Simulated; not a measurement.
# Zr2Cl: what a guessed cell relaxes into, part 2 of 2

The task: take a trial cell of Zr2Cl to zero force and stress.

DFT PBE, scalar-relativistic, plane waves, PAW. The steps go on from the part before.

## 5. Final relaxation

The end of the coarse run is made exact in the group found at a tolerance of 0.06 Å and reduced to its primitive cell.

File input.yaml:

```yaml
crystal:
  lattice:
    - [0.0, 3.1500645706, 3.1500645706]
    - [3.1500645706, 0.0, 3.1500645706]
    - [3.1500645706, 3.1500645706, 0.0]
  atoms:
    - { symbol: Zr, position: [0.25, 0.25, 0.25] }
    - { symbol: Zr, position: [0.75, 0.75, 0.75] }
    - { symbol: Cl, position: [0.5, 0.5, 0.5] }
basis:
  ecutwfc: 420
kpoints:
  mp_grid: { grid: [12, 12, 12] }
hamiltonian:
  xc: pbe
scf:
  occupations: { method: gaussian, width: 0.1 }
output:
  forces: true
  stress: true
  eigenvalues: true
  write_density: true
  write_potential: true
  elf: true
  volumetric_format: npy
relax:
  adjacent_minimum: "off"
  f_tol: 0.01
  max_steps: 80
  cell: { stress_tol: 0.05 }
```

Run with:

```sh
> dft run input.yaml --threads 1 --pin off --max-ram 2560MiB --backend cpu --events-out ev --progress --plain --runs-dir out
```

The log of the run:

```text
Warning: RAYON_NUM_THREADS=1 ignored (pool sized by the plan → 1); use --threads N
Engine: dft, x86_64-unknown-linux-gnu
Pseudopotentials: kind: paw
Pseudopotential: Zr, paw, valence charge 12, recommended cutoff 420 eV (normal), Zr.paw
Pseudopotential: Cl, paw, valence charge 7, recommended cutoff 420 eV (normal), Cl.paw
Functional definition: PBE
  parameter kappa = 0.804
  parameter beta = 0.06672455060314922
  exchange = pbe_x(kappa = kappa, mu = beta*pi^2/3)
  correlation = pbe_c(beta = beta)
Crystal: 3 atoms, lattice volume = 62.516 Å³
Basis set: ecut = 420 eV, 1243 PW (Γ), exchange–correlation on 60×60×60 points (8 copies of the dense FFT grid, shifted against one another)
Bands: 20, of which v1, the nominal top of the filled ones, is band 16 counted from 1 (15 counted from 0)
Symmetry: 48 space group operations
Space group: Fm-3m (ITA 225), of the structure as read, at distance tolerance 4.0e-5 Å
k-points: 72 of 1728
Non-local potential: Zr, projectors of the file, l = 0: 3, l = 1: 2, l = 2: 2, l = 3: 2
Non-local potential: Cl, projectors of the file, l = 0: 2, l = 1: 2, l = 2: 2
PAW form: soft (Blöchl's): semilocal exchange-correlation on the pseudo side does not see the compensation charge
PAW one-centre angular grid: Zr, 590 points (default); XC on 64 Gauss nodes
PAW one-centre angular grid: Cl, 110 points (default); XC on 64 Gauss nodes
Initial density: superposition of atomic densities (neutral atoms: chi_scale 0, normalization atom), corrected by the library's trained network
Initial wavefunctions: pseudopotential atomic-orbital guess
Functional: x = pbe(κ = 0.804, μ = 0.2195149727645171), c = pbe(β = 0.06672455060314922)
SCF iter   1: F=—  HF=-9446.908126 eV  |F-HF|=—  |Δ(HF+E_count)|=         —  Δρ=5.02e-3  dr2=6.83e-3  ethr=1.77e-3  ⟨swp⟩=5.0  Hψ=6337  notcnv=0
preconditioner: auto → Kerker (q_TF=auto, 2.427 Å⁻¹)  [metal: Δε(μ)=0.023 eV  Ē_g=5.627 eV  σ=0.100 eV  W_gap=0.13  n_scr=14 (ndim 8)  ℏωp=16.9 eV  f_vac=0.000  D(μ)=1.84/eV (n_scr^D=14)]
SCF iter   2: F=—  HF=-9446.908012 eV  |F-HF|=—  |Δ(HF+E_count)|=   1.14e-4  Δρ=3.01e-3  dr2=2.70e-3  ethr=2.20e-5  ⟨swp⟩=1.2  Hψ=2070  notcnv=0
SCF iter   3: F=—  HF=-9446.908935 eV  |F-HF|=—  |Δ(HF+E_count)|=   9.22e-4  Δρ=3.66e-4  dr2=7.15e-5  ethr=8.71e-6  ⟨swp⟩=2.0  Hψ=1570  notcnv=0
SCF iter   4: F=—  HF=-9446.908922 eV  |F-HF|=—  |Δ(HF+E_count)|=   1.29e-5  Δρ=1.06e-4  dr2=7.77e-6  ethr=2.31e-7  ⟨swp⟩=2.4  Hψ=2099  notcnv=0
SCF iter   5: F=—  HF=-9446.908922 eV  |F-HF|=—  |Δ(HF+E_count)|=   6.92e-7  Δρ=3.83e-5  dr2=9.95e-7  ethr=2.51e-8  ⟨swp⟩=2.0  Hψ=1585  notcnv=0
SCF iter   6: F=-9446.908922 eV  HF=-9446.908922 eV  |F-HF|=4.66e-8  |Δ(HF+E_count)|=   1.98e-7  Δρ=7.53e-6  dr2=7.96e-8  ethr=3.23e-10  ⟨swp⟩=6.9  Hψ=9204  notcnv=0
SCF 1 converged in 6 iterations: F = -9446.908922 eV  dr2 = 7.96e-8
relax step   1: F+E_penalty+E_count = -9446.90892210 eV  Δ(F+E_penalty+E_count) = +0.000e0 eV  max|allowed force component| = 4.433e-18 eV/Å  Δτ_max = 0.0000 Å  P = -0.533 GPa  Ω = 62.516 Å³  (6 SCF iters, dr2 threshold 1.00e-7 eV, accepted)
Crystal: 3 atoms, lattice volume = 61.820 Å³
Initial density: handed on by an earlier stage of this run
Initial wavefunctions: those handed on with the density
iter 1 solved again at ethr=3.16e-6 eV; its pass at ethr=3.10e-3 eV (dr2=9.80e-4 eV) is discarded
SCF iter   1: F=—  HF=-9446.909725 eV  |F-HF|=—  |Δ(HF+E_count)|=         —  Δρ=8.90e-4  dr2=9.69e-4  ethr=3.16e-6  ⟨swp⟩=2.7  Hψ=8339  notcnv=0
preconditioner: auto → Kerker (q_TF=auto, 2.432 Å⁻¹)  [metal: Δε(μ)=0.040 eV  Ē_g=5.669 eV  σ=0.100 eV  W_gap=0.22  n_scr=14 (ndim 8)  ℏωp=17.0 eV  f_vac=0.000  D(μ)=1.81/eV (n_scr^D=14)]
SCF iter   2: F=—  HF=-9446.909488 eV  |F-HF|=—  |Δ(HF+E_count)|=   2.37e-4  Δρ=4.11e-4  dr2=2.01e-4  ethr=3.13e-6  ⟨swp⟩=2.0  Hψ=1630  notcnv=0
SCF iter   3: F=—  HF=-9446.909409 eV  |F-HF|=—  |Δ(HF+E_count)|=   7.88e-5  Δρ=1.19e-4  dr2=7.19e-6  ethr=6.47e-7  ⟨swp⟩=2.0  Hψ=1897  notcnv=0
SCF iter   4: F=-9446.909408 eV  HF=-9446.909408 eV  |F-HF|=1.67e-8  |Δ(HF+E_count)|=   1.20e-6  Δρ=1.37e-5  dr2=9.28e-8  ethr=9.68e-10  ⟨swp⟩=7.4  Hψ=10180  notcnv=0
SCF 2 converged in 4 iterations: F = -9446.909408 eV  dr2 = 9.28e-8
relax step   2: F+E_penalty+E_count = -9446.90940791 eV  Δ(F+E_penalty+E_count) = -4.858e-4 eV  max|allowed force component| = 6.206e-17 eV/Å  Δτ_max = 0.0000 Å  P = +0.350 GPa  Ω = 61.820 Å³  energy of the carried Pulay correction = +6.760e-5 eV  (4 SCF iters, dr2 threshold 3.00e-7 eV, accepted)
Crystal: 3 atoms, lattice volume = 62.094 Å³
iter 1 solved again at ethr=4.89e-7 eV; its pass at ethr=3.10e-3 eV (dr2=1.52e-4 eV) is discarded
SCF iter   1: F=—  HF=-9446.909742 eV  |F-HF|=—  |Δ(HF+E_count)|=         —  Δρ=3.50e-4  dr2=1.49e-4  ethr=4.89e-7  ⟨swp⟩=2.6  Hψ=8160  notcnv=0
preconditioner: auto → Kerker (q_TF=auto, 2.430 Å⁻¹)  [metal: Δε(μ)=0.030 eV  Ē_g=5.667 eV  σ=0.100 eV  W_gap=0.17  n_scr=14 (ndim 8)  ℏωp=17.0 eV  f_vac=0.000  D(μ)=1.83/eV (n_scr^D=14)]
SCF iter   2: F=—  HF=-9446.909683 eV  |F-HF|=—  |Δ(HF+E_count)|=   5.82e-5  Δρ=1.61e-4  dr2=3.02e-5  ethr=4.79e-7  ⟨swp⟩=2.0  Hψ=1632  notcnv=0
SCF iter   3: F=—  HF=-9446.909675 eV  |F-HF|=—  |Δ(HF+E_count)|=   8.49e-6  Δρ=4.57e-5  dr2=1.07e-6  ethr=9.74e-8  ⟨swp⟩=2.0  Hψ=1896  notcnv=0
SCF iter   4: F=-9446.909675 eV  HF=-9446.909675 eV  |F-HF|=3.33e-9  |Δ(HF+E_count)|=   1.95e-7  Δρ=5.35e-6  dr2=1.31e-8  ethr=9.68e-10  ⟨swp⟩=9.2  Hψ=9901  notcnv=0
SCF 3 converged in 4 iterations: F = -9446.909675 eV  dr2 = 1.31e-8
relax step   3: F+E_penalty+E_count = -9446.90967475 eV  Δ(F+E_penalty+E_count) = -2.668e-4 eV  max|allowed force component| = 5.397e-17 eV/Å  Δτ_max = 0.0000 Å  P = -0.004 GPa  Ω = 62.094 Å³  energy of the carried Pulay correction = +4.092e-5 eV  (4 SCF iters, dr2 threshold 3.00e-7 eV, accepted)
Initial wavefunctions: pseudopotential atomic-orbital guess (no wavefunctions were taken with the density)
iter 1 solved again at ethr=3.24e-8 eV; its pass at ethr=3.10e-3 eV (dr2=1.00e-5 eV) is discarded
SCF iter   1: F=—  HF=-9446.909656 eV  |F-HF|=—  |Δ(HF+E_count)|=         —  Δρ=7.54e-6  dr2=1.54e-8  ethr=3.24e-8  ⟨swp⟩=3.2  Hψ=10951  notcnv=0
preconditioner: auto → Kerker (q_TF=auto, 2.430 Å⁻¹)  [metal: Δε(μ)=0.032 eV  Ē_g=5.663 eV  σ=0.100 eV  W_gap=0.18  n_scr=14 (ndim 8)  ℏωp=17.0 eV  f_vac=0.000  D(μ)=1.83/eV (n_scr^D=14)]
SCF iter   2: F=—  HF=-9446.909634 eV  |F-HF|=—  |Δ(HF+E_count)|=   2.18e-5  Δρ=4.43e-6  dr2=6.04e-9  ethr=4.96e-11  ⟨swp⟩=2.2  Hψ=2594  notcnv=0
SCF iter   3: F=—  HF=-9446.909634 eV  |F-HF|=—  |Δ(HF+E_count)|=   4.72e-9  Δρ=1.03e-6  dr2=7.42e-10  ethr=1.95e-11  ⟨swp⟩=2.5  Hψ=1923  notcnv=0
SCF iter   4: F=—  HF=-9446.909634 eV  |F-HF|=—  |Δ(HF+E_count)|=  3.27e-11  Δρ=4.14e-7  dr2=5.23e-11  ethr=2.39e-12  ⟨swp⟩=2.1  Hψ=1900  notcnv=0
SCF iter   5: F=-9446.909634 eV  HF=-9446.909634 eV  |F-HF|=3.64e-12  |Δ(HF+E_count)|=  6.55e-11  Δρ=5.38e-8  dr2=7.40e-13  ethr=1.00e-12  ⟨swp⟩=5.5  Hψ=5668  notcnv=0
SCF 4 converged in 5 iterations: F = -9446.909634 eV  dr2 = 7.40e-13
relax step   4: F+E_penalty+E_count = -9446.90963381 eV  Δ(F+E_penalty+E_count) = +4.094e-5 eV  max|allowed force component| = 4.626e-17 eV/Å  Δτ_max = 0.0000 Å  P = -0.005 GPa  Ω = 62.094 Å³  stress off target by 4.64e-3 GPa  SCF on the basis re-selected at this cell (its energy is not comparable with the rows above)  (5 SCF iters)
basis re-selected at this cell: Δ(F+E_penalty+E_count) = +4.094e-5 eV, ΔP = -0.000 GPa vs the last step (what re-selecting the basis moved, of the pressure what is left beyond the Pulay correction that the steps carried, after the strain that the cell walked since its last selection, with what the two solves' SCF thresholds leave and, on support functions, any second-order correction that the steps lacked; it is no measure of the basis error at this ecutwfc). This SCF's stress stands 4.64e-3 GPa from its target on what of the cell is left free (relax.cell.stress_tol is 5.00e-2 GPa) and its largest allowed force component is 4.63e-17 eV/Å (relax.f_tol is 1.00e-2 eV/Å): within both
SCF converged after 5 iterations
Free energy (F): -9446.909634 eV
Harris-Foulkes:  -9446.909634 eV  (|F-HF|=3.64e-12)
Internal energy: -9446.900483 eV  (E = F + TS)
E sigma→0 (E₀):  -9446.905059 eV
Entropy (-TS):   -0.009150 eV (-3.050 meV/atom)
Fermi energy:    13.888097 eV
--- Per-component energies (eV) ---
  E_band       = -191.973271
  E_kinetic    = 832.555680
  E_local      = -1515.224673  (includes V_loc(G=0)·N_el)
  E_nonlocal   = 191.410067
  E_hartree    = 481.701007
  E_xc         = -431.209354
  E_vxc        = -505.302891  (∫ρ·V_xc dr)
  E_paw        = -6568.298246  (= ΣΔE_a)
  E_vpaw       = -158.813604  (= ΣTr[D̂ρ^β])
  E_aug_tail   = 0.000139  (compensation charges beyond the density's cutoff)
  E_ewald      = -2437.835105
  E_smearing   = -0.009150  (= −TS)
  E_closure    = 0.000000  (closes the sum)
  Σ components = -9446.909634   (vs F -9446.909634, Δ=0.00e0)
--- Forces (eV/Å), atoms counted from 1 ---
  atom   1  Zr    -0.00000000    -0.00000000    -0.00000000
  atom   2  Zr     0.00000000     0.00000000     0.00000000
  atom   3  Cl     0.00000000     0.00000000     0.00000000
  max |Σ_I F_I| component: 1.39e-17 eV/Å
--- Stress (GPa, compression-positive) ---
       -0.004641      -0.000000      -0.000000
       -0.000000      -0.004641      -0.000000
        0.000000      -0.000000      -0.004641
  P = ⅓ Tr σ = -0.0046 GPa (-0.046 kbar)
--- Band table (eV; the first three rows and the last of 72) ---
  k-point 0: bands = ["-35.5191", "-35.3360", "-13.7602", "-13.7602", "-13.7602", "-13.2925", "-13.2925", "-13.2925", "-5.4335", "5.6528", "5.6528", "5.6528", "10.9229", "11.3469", "11.3469", "15.3503", "15.3503", "15.3503", "16.7478", "16.7478"]
  k-point 1: bands = ["-35.5159", "-35.3391", "-13.7557", "-13.7532", "-13.7532", "-13.3077", "-13.3015", "-13.3015", "-5.4142", "5.6383", "5.6757", "5.6757", "11.1065", "11.4130", "11.4130", "14.9920", "15.2915", "15.2915", "16.7596", "16.7596"]
  k-point 2: bands = ["-35.5065", "-35.3479", "-13.7425", "-13.7326", "-13.7326", "-13.3496", "-13.3277", "-13.3277", "-5.3624", "5.6146", "5.7394", "5.7394", "11.5984", "11.6093", "11.6093", "14.4194", "15.1160", "15.1160", "16.7754", "16.7754"]
  k-point 71: bands = ["-35.4252", "-35.4252", "-13.9837", "-13.9044", "-13.5517", "-13.5517", "-13.1991", "-13.1923", "-5.0987", "5.8112", "5.8112", "6.3292", "11.4316", "12.4835", "12.4835", "14.3287", "14.4648", "14.4648", "15.4069", "16.4522"]
--- Relaxed structure (3 steps of the walk, 3 accepted, 1 SCFs on fresh bases) ---
  F+E_penalty+E_count = -9446.90963381 eV   max|allowed force component| = 4.626e-17 eV/Å   (the final SCF, on the basis selected at the relaxed cell)
  cell:  # Å, volume = 62.0937 Å³
    - [-1.7833802115134564e-34, 3.142961891799808, 3.142961891799808]
    - [3.142961891799808, 5.350140634540371e-34, 3.142961891799808]
    - [3.142961891799808, 3.142961891799808, 4.076297626316472e-34]
  atoms:
    - { symbol: Zr, position: [0.25, 0.25, 0.25] }
    - { symbol: Zr, position: [0.7500000000000001, 0.7500000000000001, 0.7500000000000001] }
    - { symbol: Cl, position: [0.5, 0.5, 0.5] }
```

It took 41 s on 1 thread of Intel Xeon at 2.50GHz (Skylake/Cascade Lake), shared host; peak memory 0.42 GiB.

The steps of the relaxation:

| step | energy from step 1 (eV/cell) | largest force component (eV/Å) | pressure (GPa) | volume (Å³) |
| --- | --- | --- | --- | --- |
| 1 | 0.0000 | 0.0000 | -0.53 | 62.52 |
| 2 | -0.0005 | 0.0000 | 0.35 | 61.82 |
| 3 | -0.0008 | 0.0000 | 0.00 | 62.09 |
| 4 | -0.0007 | 0.0000 | 0.00 | 62.09 |

Step 1 is the start. Step 4 repeats the geometry before it on a plane-wave basis chosen anew for that cell, so its energy need not be comparable with the rows above.

Lengths and angles in the start's conventional setting:

|  | before | after | change |
| --- | --- | --- | --- |
| a (Å) | 6.300 | 6.286 | -0.2 % |
| b (Å) | 6.300 | 6.286 | -0.2 % |
| c (Å) | 6.300 | 6.286 | -0.2 % |
| volume (Å³/atom) | 20.84 | 20.70 | -0.7 % |
| shortest distance (Å) | 2.728 | 2.722 | -0.2 % |
| space group (0.01 Å) | Fm-3m | Fm-3m | same |

Forces and stress were held to the start's 48 operations: a distortion of lower symmetry was not tested.

The maps below are laid out on this run's own conventional cell (a, b, c = 6.286, 6.286, 6.286 Å).

Density in a lattice plane of the grid's cell (edges 6.29 and 6.29 Å, at 0.250 of the third edge), which holds Zr.

Ten even steps from '0' (0.12 e/Å³) to '9' (3.88 e/Å³):
```
000000000000000000000000
000001210000000001210000
000136763100000136763100
000379997300000379997300
001499699410001499699410
000379997300000379997300
000136763100000136763100
000001210000000001210000
000000000000000000000000
000000000000000000000000
000000000000000000000000
000001210000000001210000
000136763100000136763100
000379997300000379997300
001499699410001499699410
000379997300000379997300
000136763100000136763100
000001210000000001210000
000000000000000000000000
000000000000000000000000
```
Columns run along the first of these edges and rows up along the second, over one cell in 24 and 20 even steps from the bottom left corner. Atoms in the plane (fractional): Zr at (0.25, 0.25), Zr at (0.75, 0.75), Zr at (0.25, 0.75), Zr at (0.75, 0.25).

ELF in the same plane.

Ten even steps from ' ' (0.06) to '@' (0.83):
```
........::--==--::..............::--==--::......
::..    --**##**--    ..::..    --**##**--    ..
--::..--##@@@@@@##--..::--::..--##@@@@@@##--..::
==--==%%@@##++##@@%%==--==--==%%@@##++##@@%%==--
++==**@@@@--  --@@@@**==++==**@@@@--  --@@@@**==
==--==%%@@##++##@@%%==--==--==%%@@##++##@@%%==--
--::..--##@@@@@@##--..::--::..--##@@@@@@##--..::
::..    --**##**--    ..::..    --**##**--    ..
........::--==--::..............::--==--::......
......::--==++==--::..........::--==++==--::....
........::--==--::..............::--==--::......
::..    --**##**--    ..::..    --**##**--    ..
--::..--##@@@@@@##--..::--::..--##@@@@@@##--..::
==--==%%@@##++##@@%%==--==--==%%@@##++##@@%%==--
++==**@@@@--  --@@@@**==++==**@@@@--  --@@@@**==
==--==%%@@##++##@@%%==--==--==%%@@##++##@@%%==--
--::..--##@@@@@@##--..::--::..--##@@@@@@##--..::
::..    --**##**--    ..::..    --**##**--    ..
........::--==--::..............::--==--::......
......::--==++==--::..........::--==++==--::....
```
Columns run along the first of these edges and rows up along the second, over one cell in 24 and 20 even steps from the bottom left corner. Atoms in the plane (fractional): Zr at (0.25, 0.25), Zr at (0.75, 0.75), Zr at (0.25, 0.75), Zr at (0.75, 0.25).

Both are smooth fields of the valence electrons: close to the nuclei they are not physical.

Maxima of ELF outside the ion cores: 0.85 in the shell around Cl, 0.7 Å from Cl; 0.48 between the atoms, 2.7 Å from Zr; 0.47 on the Zr–Zr line, 1.6 Å from Zr.

## 6. Outcome

The summary covers parts 1 to 2. Changes of volume or cell count from the first structure of part 1.

| quantity | value |
| --- | --- |
| symmetry at the end (tolerance 0.05 Å) | space group Fm-3m (No. 225) |
| conventional cell | a = 6.286 Å, b = 6.286 Å, c = 6.286 Å, α = 90.00°, β = 90.00°, γ = 90.00° |
| volume | 20.70 Å³/atom |
| energy over the elements (uncorrected; H, N, O, F and Cl as molecules) | +0.07 eV/atom |
| gap on the mesh | none (metal) |

In words: The space group Fm-3m (No. 225) is kept, and the volume per atom shrinks by 6.2 % from the first guess. The formation energy is positive, so the separate elements lie lower. No finished test with a distortion of lower symmetry is shown, so the end may be a saddle point. A spin-polarised run here lost its starting moments, which speaks against magnetism, though one start doesn't rule it out. Other magnetic orders were not searched.
